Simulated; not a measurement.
# AlCl2 (SMILES [Cl][Al][Cl]) at UBLYP/STO-3G

Aim: the electronic atomisation energy of AlCl2 at UBLYP/STO-3G, from 3 runs. 

The results are computed with an electronic-structure code.

32 further runs of the same task are left out: 4 that didn't finish, 28 set aside as unsound or not needed.

## 1. Starting point

AlCl2 has 3 atoms, charge 0, and is taken as a doublet. As SMILES, `[Cl][Al][Cl]`. The coordinates come from a PBE0-D4/def2-TZVP relaxation.

Bond lengths: Cl1–Al2 2.102 Å, Al2–Cl3 2.102 Å. Angles: Cl1–Al2–Cl3 118.9°.

## 2. The energy at UBLYP/STO-3G

The input, job.yaml:

```yaml
crystal:
  periodic: [false, false, false]
  atoms:
    - {symbol: Cl, position_ang: [1.374800, 0.868300, 0.838700]}
    - {symbol: Al, position_ang: [-0.432100, 0.520700, -0.177200]}
    - {symbol: Cl, position_ang: [-0.953600, -1.453800, -0.674700]}
basis:
  gaussian: {orbitals: STO-3G}
total_charge: 0
magnetization: {spin_polarized: true, initial_magnetization: 1}
hamiltonian: {xc: {name: BLYP}}
accuracy: high
```

The run is started by

```
$ dft run job.yaml --threads 1 --pin off --max-ram 2610MiB --events-out events.jsonl --progress --plain --runs-dir runs
```

The log of the run:

```text
Warning: RAYON_NUM_THREADS=1 ignored (pool sized by the plan → 1); use --threads N
Functional definition: BLYP
  name "BLYP"
  parameter beta = 0.0042
  parameter a = 0.04918
  parameter b = 0.132
  parameter c = 0.2533
  parameter d = 0.349
  exchange = b88_x(beta = beta)
  correlation = lyp_c(a = a, b = b, c = c, d = d)
479 factors; integrals over basis functions are off by at most 1.3e-8 eV
mean field evaluation 1: about -31285.9741 eV, gradient 1.8e1 eV
mean field evaluation 2: about -31277.3241 eV, gradient 3.8e1 eV
mean field evaluation 4: about -31289.0767 eV, gradient 4.1e-1 eV
mean field evaluation 8: about -31289.0711 eV, gradient 7.0e-4 eV
mean field evaluation 16: about -31289.0711 eV, gradient 1.8e-8 eV
mean field -31289.07113412 eV, -1149.8521556848 hartree, gradient 1.5e-8 eV, S^2 0.751276; 0 other end points of the search recorded, 0 dependent functions left out
reference -31289.07117102 eV, -1149.8521570407 hartree; 24, 23 occupied and 3, 4 virtual orbitals, 479 factors
Total energy: -31289.07117102 eV, -1149.8521570407 hartree
```

It took 1.8 s on 1 thread of Arm Neoverse V2, shared host; peak memory 0.14 GiB.

## 3. The Al atom, same level

The input, run.yaml:

```yaml
crystal:
  periodic: [false, false, false]
  atoms:
    - {symbol: Al, position_ang: [0.000000, 0.000000, 0.000000]}
basis:
  gaussian:
    orbitals: STO-3G
magnetization:
  spin_polarized: true
  initial_magnetization: 1
hamiltonian:
  xc: {name: BLYP}
accuracy: high
```

Run the same way, it converges to -239.29454 Eh (log not shown).

## 4. The Cl atom, same level

The input, run.yaml:

```yaml
basis:
  gaussian: {orbitals: STO-3G}
crystal:
  periodic: [false, false, false]
  atoms:
    - symbol: Cl
      position_ang: [0.000000, 0.000000, 0.000000]
total_charge: 0
magnetization: {spin_polarized: true, initial_magnetization: 1}
hamiltonian: {xc: {name: BLYP}}
accuracy: high
```

The run is started by

```
$ dft run run.yaml --threads 1 --pin off --max-ram 2610MiB --events-out events.jsonl --progress --plain --runs-dir runs
```

The log of the run:

```text
Warning: RAYON_NUM_THREADS=1 ignored (pool sized by the plan → 1); use --threads N
Functional definition: BLYP
  name "BLYP"
  parameter beta = 0.0042
  parameter a = 0.04918
  parameter b = 0.132
  parameter c = 0.2533
  parameter d = 0.349
  exchange = b88_x(beta = beta)
  correlation = lyp_c(a = a, b = b, c = c, d = d)
42 factors; integrals over basis functions are off by at most 4.6e-9 eV
mean field evaluation 1: about -12383.0545 eV, gradient 2.9e-2 eV
mean field evaluation 2: about -12383.0545 eV, gradient 2.9e-2 eV
mean field evaluation 4: about -12383.0545 eV, gradient 4.8e-10 eV
mean field evaluation 8: about -12383.0545 eV, gradient 4.0e-2 eV
mean field evaluation 16: about -12383.0545 eV, gradient 1.1e-8 eV
mean field -12383.05452513 eV, -455.0688602628 hartree, gradient 1.1e-8 eV, S^2 0.750000; 1 other end points of the search recorded, 0 dependent functions left out
reference -12383.05454722 eV, -455.0688610744 hartree; 9, 8 occupied and 0, 1 virtual orbitals, 42 factors
Total energy: -12383.05454722 eV, -455.0688610744 hartree
```

Run time: 0.35 s. Hardware: 1 thread of Arm Neoverse V2, shared host.

## 5. Results

Level: UBLYP/STO-3G.

```
                     quantity           value
       molecule: total energy  -1149.85216 Eh
               molecule: ⟨S²⟩           0.751
        Al atom: total energy   -239.29454 Eh
                Al atom: ⟨S²⟩           0.750
        Cl atom: total energy   -455.06886 Eh
                Cl atom: ⟨S²⟩           0.750
electronic atomisation energy       11.426 eV
```

**Reading.** Taking the molecule apart into free atoms costs 11.43 eV (1102 kJ/mol), before zero-point energy and without spin-orbit coupling. In a minimal basis such a difference can be off by several eV, whatever the method.
